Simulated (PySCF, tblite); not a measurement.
# C₇H₈Br radical: geometry, infrared bands and EPR parameters

Aim: predict the infrared bands and EPR parameters of C₇H₈Br radical (`CC/C(=[C]\Br)C1=CC1`).

The runs use tblite 0.8.0 and PySCF 2.14.0, with density-fitted response routines of our own; the level of theory stands in each step. All values are computed, except where a source is named. Atoms count from 0, in the outputs and in this text.

## (1) Starting geometry

16 atoms, charge 0, multiplicity 2; geometry from: force field or distance geometry start.

Bonds of the start (Å): C0–C1 1.52, C1–C2 1.49, C2–C3 1.34, C3–Br4 1.92, C2–C5 1.46, C5–C6 1.35, C6–C7 1.50, C7–C5 1.50, C0–H8 1.13, C0–H9 1.10, C0–H10 1.11, C1–H11 1.10, C1–H12 1.15, C6–H13 1.10, C7–H14 1.10, C7–H15 1.12.

## (2) Geometry optimisation with GFN2-xTB

The job: settings as JSON, then the geometry in Å.

```
{"job": {"kind": "relax", "xc": "GFN2-xTB", "basis": "xTB"}, "charge": 0, "multiplicity": 2}
C     -1.703300    -0.406800     0.620500
C     -1.009600     0.896200     0.269200
C      0.099300     0.684800    -0.706900
C      0.072000     1.311900    -1.894000
Br    -1.479100     2.427500    -2.103400
C      1.189300    -0.220500    -0.343900
C      2.358700    -0.800000    -0.682800
C      1.811400    -1.132200     0.672900
H     -2.793700    -0.161900     0.766000
H     -1.291000    -0.875500     1.525200
H     -1.590100    -1.084000    -0.251300
H     -1.718200     1.678600    -0.038600
H     -0.471000     1.264100     1.210800
H      3.148400    -0.922900    -1.444300
H      2.162900    -0.592700     1.566400
H      1.206300    -2.057600     0.822800
```

Run with:

```bash
OMP_NUM_THREADS=1 python probes_run.py task.json out
```

This one command runs all jobs of the session in turn.

The log of the run:

```text
step      E/eV     max force
  0    -623.47736    2.849
  1    -623.87441    1.876
  2    -624.11967    1.299
  3    -624.23915    1.803
  4    -624.33194    0.912
  5    -624.38113    0.648
  6    -624.42130    0.578
  7    -624.45013    0.447
  8    -624.46713    0.359
  9    -624.47989    0.330
 10    -624.49120    0.316
 11    -624.50092    0.304
 12    -624.50845    0.210
 13    -624.51418    0.188
 14    -624.51932    0.174
 15    -624.52353    0.169
 16    -624.52627    0.133
 17    -624.52818    0.115
 18    -624.52987    0.093
 19    -624.53143    0.103
 20    -624.53266    0.084
 21    -624.53355    0.088
 22    -624.53438    0.093
 23    -624.53539    0.093
 24    -624.53656    0.114
 25    -624.53783    0.114
 26    -624.53912    0.104
 27    -624.54054    0.118
 28    -624.54230    0.155
 29    -624.54475    0.184
 30    -624.54836    0.184
 31    -624.55370    0.191
 32    -624.56107    0.241
 33    -624.56923    0.263
 34    -624.57534    0.230
 35    -624.56498    0.689
 36    -624.58189    0.141
 37    -624.58370    0.110
 38    -624.58692    0.094
 39    -624.58808    0.099
 40    -624.58991    0.078
 41    -624.59094    0.057
 42    -624.59173    0.063
 43    -624.59254    0.072
 44    -624.59353    0.081
 45    -624.59461    0.064
 46    -624.59534    0.070
 47    -624.59598    0.070
 48    -624.59661    0.063
 49    -624.59741    0.064
 50    -624.59830    0.064
 51    -624.59916    0.074
 52    -624.59977    0.074
 53    -624.60023    0.055
 54    -624.60059    0.036
 55    -624.60097    0.048
 56    -624.60132    0.059
 57    -624.60167    0.052
 58    -624.60204    0.046
 59    -624.60246    0.044
 60    -624.60290    0.050
 61    -624.60332    0.063
 62    -624.60372    0.056
 63    -624.60411    0.043
 64    -624.60442    0.037
 65    -624.60465    0.034
 66    -624.60482    0.027
 67    -624.60499    0.027
 68    -624.60518    0.028
 69    -624.60536    0.033
 70    -624.60550    0.031
 71    -624.60561    0.025
 72    -624.60575    0.024
 73    -624.60593    0.033
 74    -624.60612    0.037
 75    -624.60630    0.035
 76    -624.60649    0.031
 77    -624.60679    0.044
 78    -624.60725    0.060
 79    -624.60784    0.059
 80    -624.60836    0.063
 81    -624.60877    0.072
 82    -624.60920    0.075
 83    -624.60987    0.080
 84    -624.61073    0.093
 85    -624.61156    0.085
 86    -624.61226    0.055
 87    -624.61271    0.029
 88    -624.61290    0.033
 89    -624.61307    0.035
 90    -624.61317    0.029
 91    -624.61326    0.025
 92    -624.61337    0.025
 93    -624.61348    0.023
 94    -624.61355    0.020
 95    -624.61362    0.020
 96    -624.61371    0.021
 97    -624.61382    0.027
 98    -624.61393    0.025
 99    -624.61403    0.021
100    -624.61414    0.022
101    -624.61427    0.027
102    -624.61439    0.024
103    -624.61449    0.019
104    -624.61458    0.021
105    -624.61466    0.022
106    -624.61476    0.023
107    -624.61487    0.032
108    -624.61495    0.031
109    -624.61503    0.028
110    -624.61511    0.023
111    -624.61516    0.017
112    -624.61519    0.017
113    -624.61522    0.018
114    -624.61526    0.020
115    -624.61530    0.017
116    -624.61534    0.016
117    -624.61537    0.016
118    -624.61540    0.012
119    -624.61542    0.015
120    -624.61544    0.011
121    -624.61545    0.010
```

The steps of the relaxation: (not every step is listed)

| step | energy from step 0 (eV) | largest force (eV/Å) |
| --- | --- | --- |
| 0 | 0.0000 | 2.8491 |
| 1 | -0.3971 | 1.8755 |
| 2 | -0.6423 | 1.2989 |
| 3 | -0.7618 | 1.8028 |
| 4 | -0.8546 | 0.9118 |
| 5 | -0.9038 | 0.6484 |
| 6 | -0.9439 | 0.5779 |
| 7 | -0.9728 | 0.4466 |
| 8 | -0.9898 | 0.3588 |
| 18 | -1.0525 | 0.0932 |
| 28 | -1.0649 | 0.1545 |
| 38 | -1.1096 | 0.0936 |
| 48 | -1.1193 | 0.0631 |
| 58 | -1.1247 | 0.0461 |
| 68 | -1.1278 | 0.0284 |
| 78 | -1.1299 | 0.0602 |
| 88 | -1.1355 | 0.0334 |
| 98 | -1.1366 | 0.0253 |
| 108 | -1.1376 | 0.0313 |
| 116 | -1.1380 | 0.0157 |
| 117 | -1.1380 | 0.0159 |
| 118 | -1.1380 | 0.0119 |
| 119 | -1.1381 | 0.0146 |
| 120 | -1.1381 | 0.0112 |
| 121 | -1.1381 | 0.0098 |

Distances of close pairs at the start and the end, largest changes first:

| bond | before (Å) | after (Å) | change (Å) |
| --- | --- | --- | --- |
| C3–Br4 | 1.922 | 1.824 | -0.098 |
| C1–H12 | 1.145 | 1.092 | -0.054 |
| C6–H13 | 1.104 | 1.061 | -0.043 |
| C5–C6 | 1.348 | 1.308 | -0.040 |
| C0–H8 | 1.127 | 1.088 | -0.039 |
| C2–C5 | 1.463 | 1.426 | -0.037 |
| C1–C2 | 1.492 | 1.525 | +0.033 |
| C7–H15 | 1.116 | 1.086 | -0.030 |

The end geometry stands in the next job.

## (3) Harmonic vibrations with GFN2-xTB

The job: settings as JSON, then the geometry in Å.

```
{"job": {"kind": "ir", "xc": "GFN2-xTB", "basis": "xTB"}, "charge": 0, "multiplicity": 2}
C     -1.840378    -0.396595     0.527338
C     -0.952639     0.838382     0.436473
C      0.077260     0.667818    -0.675153
C     -0.046094     1.202230    -1.872345
Br    -1.279352     2.272246    -2.686188
C      1.201543    -0.150502    -0.358440
C      2.349647    -0.710658    -0.640244
C      1.815504    -0.975626     0.735388
H     -2.558639    -0.279178     1.336141
H     -1.242773    -1.284430     0.720344
H     -2.387438    -0.542475    -0.401853
H     -1.559498     1.723101     0.237788
H     -0.413544     0.981000     1.374976
H      3.153355    -0.897272    -1.306859
H      2.270974    -0.486377     1.590847
H      1.404472    -1.952720     0.970377
```

The log of the run:

```text
mode    cm-1     km/mol
  1      42.4      0.06
  2      60.9      0.36
  3     102.4      0.61
  4     120.5      0.38
  5     164.3      0.11
  6     226.9      0.70
  7     234.3      0.51
  8     314.7      0.27
  9     323.6      0.41
 10     455.3      5.09
 11     561.6      1.11
 12     641.5     11.95
 13     663.6      6.16
 14     729.4      1.77
 15     829.9     10.71
 16     907.8      1.30
 17     949.1      8.45
 18     995.0      0.07
 19    1025.7     15.40
 20    1046.7      4.79
 21    1053.5      8.45
 22    1064.6      9.71
 23    1077.5      2.52
 24    1158.2      4.01
 25    1219.3      2.36
 26    1234.4      4.62
 27    1292.7      3.01
 28    1407.1      4.72
 29    1462.3      2.03
 30    1488.1     10.27
 31    1491.9      0.60
 32    1496.4      1.68
 33    1635.1     80.92
 34    1831.9      5.27
 35    2977.4     13.07
 36    2990.1     31.64
 37    2990.7     60.30
 38    3011.2     88.17
 39    3028.6     29.80
 40    3035.5     33.30
 41    3043.2     20.02
 42    3246.9      5.28
```

The strongest bands and the atoms that carry them (share of the mass-weighted mode):

| cm⁻¹ | km/mol | atoms |
| --- | --- | --- |
| 1026 | 15.4 | H15 15 %, H8 15 %, H11 13 %, H14 12 % |
| 1635 | 80.9 | C2 52 %, C3 46 % |
| 2990 | 31.6 | H15 35 %, H11 30 %, H14 25 % |
| 2991 | 60.3 | H11 60 %, H15 16 %, H14 14 % |
| 3011 | 88.2 | H14 54 %, H15 43 % |
| 3029 | 29.8 | H8 87 % |
| 3036 | 33.3 | H10 84 % |
| 3043 | 20.0 | H9 88 % |

## (4) EPR parameters: B3LYP/def2-TZVP-core+pcH-1

Same as in step 3 but for these lines:

```diff
@@ -1,2 +1,2 @@
-{"job": {"kind": "ir", "xc": "GFN2-xTB", "basis": "xTB"}, "charge": 0, "multiplicity": 2}
+{"job": {"kind": "epr", "basis": "pcH-1"}, "charge": 0, "multiplicity": 2}
 C     -1.840378    -0.396595     0.527338
```

Method: UKS B3LYP, def2-TZVP-core on Br, pcH-1 on C H, non-relativistic, mean-field spin-orbit, GIAO.

The log of the run:

```text
UKS, coarse grid
  cycle   1  E = -2845.49715040  |g| = 1.61e+00
  cycle   2  E = -2845.42327960  |g| = 7.80e-01
  cycle   3  E = -2845.46124395  |g| = 5.40e-01
  cycle   4  E = -2845.58594896  |g| = 1.63e-01
  cycle   5  E = -2845.59857410  |g| = 3.84e-02
  cycle   6  E = -2845.59925012  |g| = 1.33e-02
  cycle   7  E = -2845.59937135  |g| = 5.23e-03
  cycle   8  E = -2845.59939487  |g| = 2.19e-03
  cycle   9  E = -2845.59941181  |g| = 1.81e-03
  cycle  10  E = -2845.59941536  |g| = 1.18e-03
  cycle  11  E = -2845.59942313  |g| = 6.50e-04
UKS, final grid
  cycle   1  E = -2845.59944757  |g| = 8.45e-04
  cycle   2  E = -2845.59944677  |g| = 1.68e-03
  cycle   3  E = -2845.59944825  |g| = 2.34e-04
  cycle   4  E = -2845.59944836  |g| = 1.67e-04
  cycle   5  E = -2845.59944853  |g| = 7.67e-05
  cycle   6  E = -2845.59944855  |g| = 4.49e-05
  cycle   7  E = -2845.59944855  |g| = 1.76e-05
E = -2845.59944855 Eh   <S^2> = 0.7662 (exact 0.7500)
g shifts (ppm)      1          2          3
  rmc          -201       -201       -201
  gc             -3         41        -38
  oz_so       -1786      12054      22232
  total       -1987      11898      21993
hyperfine (MHz)  atom isotope    a_iso     a_fc   dipolar eigenvalues
    0   13C      -7.13      -7.12     -0.48     -0.24      0.72
    1   13C      38.94      39.09     -6.98     -6.10     13.07
    2   13C      14.46      14.59    -22.12      0.71     21.40
    3   13C     479.82     477.68    -75.99    -46.49    122.47
    4  79Br     123.63     123.81   -180.11   -114.93    295.03
    5   13C      41.19      41.22     -4.80      1.51      3.29
    6   13C      -6.94      -6.98    -10.57      4.65      5.93
    7   13C       0.95       0.97     -0.39     -0.31      0.70
    8    1H       5.84       5.83     -0.91     -0.68      1.58
    9    1H       0.67       0.67     -1.21     -0.94      2.16
   10    1H       1.61       1.60     -1.62     -1.50      3.12
   11    1H      -4.99      -4.99     -4.97     -0.49      5.45
   12    1H       3.41       3.43     -3.62     -0.84      4.47
   13    1H       4.11       4.11     -2.93     -1.53      4.46
   14    1H      -2.40      -2.40     -0.91     -0.68      1.59
   15    1H      -2.55      -2.54     -0.95     -0.69      1.64
```

Wall time 3.8 min (1 thread of Arm Neoverse V2, shared host); peak memory 1.5 GiB.

Principal g values 2.00033, 2.01422, 2.02431; g(iso) = 2.01295, against 2.00232 for a free electron.

Mean a(iso) over the nuclei that a row names, and the largest dipolar term of the row (other rows stand at the frozen geometry):

| nuclei | isotope | a(iso) (MHz) | a(iso) (G, at g = 2.0023) | largest dipolar term (MHz) |
| --- | --- | --- | --- | --- |
| C3 | 13C | 479.8 | 171.2 | 122.5 |
| Br4 | 79Br | 123.6 | 44.1 | 295.0 |
| C5 | 13C | 41.2 | 14.7 | -4.8 |
| C1 | 13C | 38.9 | 13.9 | 13.1 |
| C2 | 13C | 14.5 | 5.2 | -22.1 |
| C0 | 13C | -7.1 | -2.5 | 0.7 |
| C6 | 13C | -6.9 | -2.5 | -10.6 |
| H13 | 1H | 4.1 | 1.5 | 4.5 |
| H8, H9, H10 | 1H | 2.7 | 1.0 | 3.1 |
| H14, H15 | 1H | -2.5 | -0.9 | 1.6 |
| C7 | 13C | 0.9 | 0.3 | 0.7 |
| H11, H12 | 1H | -0.8 | -0.3 | 5.5 |

Mulliken spin populations:

C0 0.00; C1 0.06; C2 -0.13; C3 0.93; Br4 0.14; C5 0.06; C6 -0.06; C7 0.00; H8 0.00; H9 0.00; H10 0.00; H11 0.00; H12 0.00; H13 0.00; H14 0.00; H15 0.00

In first order the couplings over 0.8 MHz of 79Br, 1H give 96 distinct lines over 138.5 G, if the averaged nuclei exchange fast; the same motion can average rows kept apart here too.

Orbitals, density, ELF and potential are computed afterwards from the orbital file.

ELF in a plane through or near 7 of the atoms.

Ten even steps from '0' (0.00) to '9' (1.00):
```
0000000000000000000000000000
0000000000000000000000000000
0000000000000000000000000000
0000000000000000000000000000
0000000000000000001210000000
0000000022100001149997100000
0000000378510024379999300000
0000002588730014558996100000
0000024532651003785420000000
0000036854884014785100000000
0000026765237658743100000000
0000267428529343510000000000
0001699867633578610122100000
0000588521002643366787520000
0000011000016885762358620000
0000000000026763445536410000
0000000000001001588774100000
0000000000000001478752000000
0000000000000000133210000000
0000000000000000000000000000
```
The map spans 11.6 Å across and 11.3 Å up, centred on the molecule. Atoms in the plane (x, y in Å): C2 (0.2, -0.9), C3 (0.6, -2.1), Br4 (2.2, -3.1), C5 (-1.2, -0.5), C6 (-2.4, -0.7), C7 (-2.1, 0.7), H8 (2.2, 1.9).

On the surface of density 0.002 e/bohr³ the electrostatic potential runs from -0.52 V near C5 to 1.00 V near H13.

The spin density lies nearest to C3 64 %; Br4 16 %; C2 7 % (beta excess).

## (5) Summary of results

```
                                                                  quantity                 value
                                 strongest single infrared mode (GFN2-xTB)  3011 cm⁻¹, 88 km/mol
                                              zero-point energy (GFN2-xTB)         76.7 kcal/mol
                                                            g(iso) (B3LYP)               2.01295
                                                                      ⟨S²⟩    0.766 (exact 0.75)
                                        largest a(iso) (averaged by class)  13C on C3, 479.8 MHz
potential on the surface of density 0.002 e/bohr³, 1st and 99th percentile    -0.52 V and 1.00 V
```

**Reading.** Over 121 steps the energy fell by 1.138 eV; of the close pairs, C3–Br4 changed most, 1.922 to 1.824 Å. No mode is imaginary among the 42: a minimum at this level. The strongest single mode, at 3011 cm⁻¹, moves mainly H14 and H15. Unscaled tight-binding wavenumbers are off by several per cent, some by more. Its intensities can rank the bands wrongly. Most of the unpaired spin sits on C3 (0.93 e). The isotropic g lies 10.6 ppt above the free-electron value. The hyperfine terms hold no scalar relativity, which the heavier nuclei need. These values are for one conformer; the search (at its own cheap level) found 2 more, at 0.26, 0.39 kcal/mol, and measured spectra average over such forms.
